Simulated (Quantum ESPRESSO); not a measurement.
AsS2: zone-centre phonons under several settings

```
CELL_PARAMETERS angstrom
3.64942 0.00000 0.00000
-1.82471 3.16049 0.00000
0.00000 0.00000 5.91358
ATOMIC_POSITIONS crystal
As 0.00000 0.00000 0.00000
S 0.33333 0.66667 0.25000
S 0.66667 0.33333 0.75000
```

The cell was built by a generator and needn't be a form met in nature.

All runs used Quantum ESPRESSO 7.5; potentials GBRV 1.5 PBE; given cell; no spin polarisation; cutoff 612 eV; occupations fermi-dirac, width 0.05 eV.

| level | k mesh (s: shifted) | pressure (GPa) | lowest optical mode without the field (cm⁻¹) | highest optical mode without the field (cm⁻¹) |
| --- | --- | --- | --- | --- |
| PBE | 2 × 2 × 2 | ? | ? | ? |
| PBE | 4 × 4 × 2 | -5.3 | 87 | 322 |
| PBE | 6 × 6 × 4 | -5.5 | 95 | 326 |
| PBE | 8 × 8 × 6 | -5.6 | 97 | 329 |
| PBE | 10 × 10 × 6 | -5.5 | 95 | 328 |

Question: What stands in the row left open?

Answer: Pressure -0.7 GPa; lowest optical mode without the field 132 cm⁻¹; highest optical mode without the field 289 cm⁻¹.

Caveats: some runs use coarse meshes; the atoms weren't relaxed first, which shifts the frequencies; this functional lacks dispersion, which binds the layers, so the pressure and a relaxed spacing across them are unreliable; the mesh is thin for the phonons of a metal (some runs); the cell is more than 3 GPa from zero pressure, which shifts response properties (some runs).

For the row left open. Caveat: the k mesh is coarse (spacing up to 0.99 Å⁻¹), so the values aren't converged; the atoms weren't relaxed first, which shifts the frequencies; the mesh is thin for the phonons of a metal; this functional lacks dispersion, which binds the layers, so the pressure and a relaxed spacing across them are unreliable.

Cost: 5 timed runs behind this (PBE phonon) took 88 s to 9 min of wall time each (median 3.9 min), on one thread of Intel Xeon 6975P-C (Granite Rapids). The hosts were shared with other jobs.
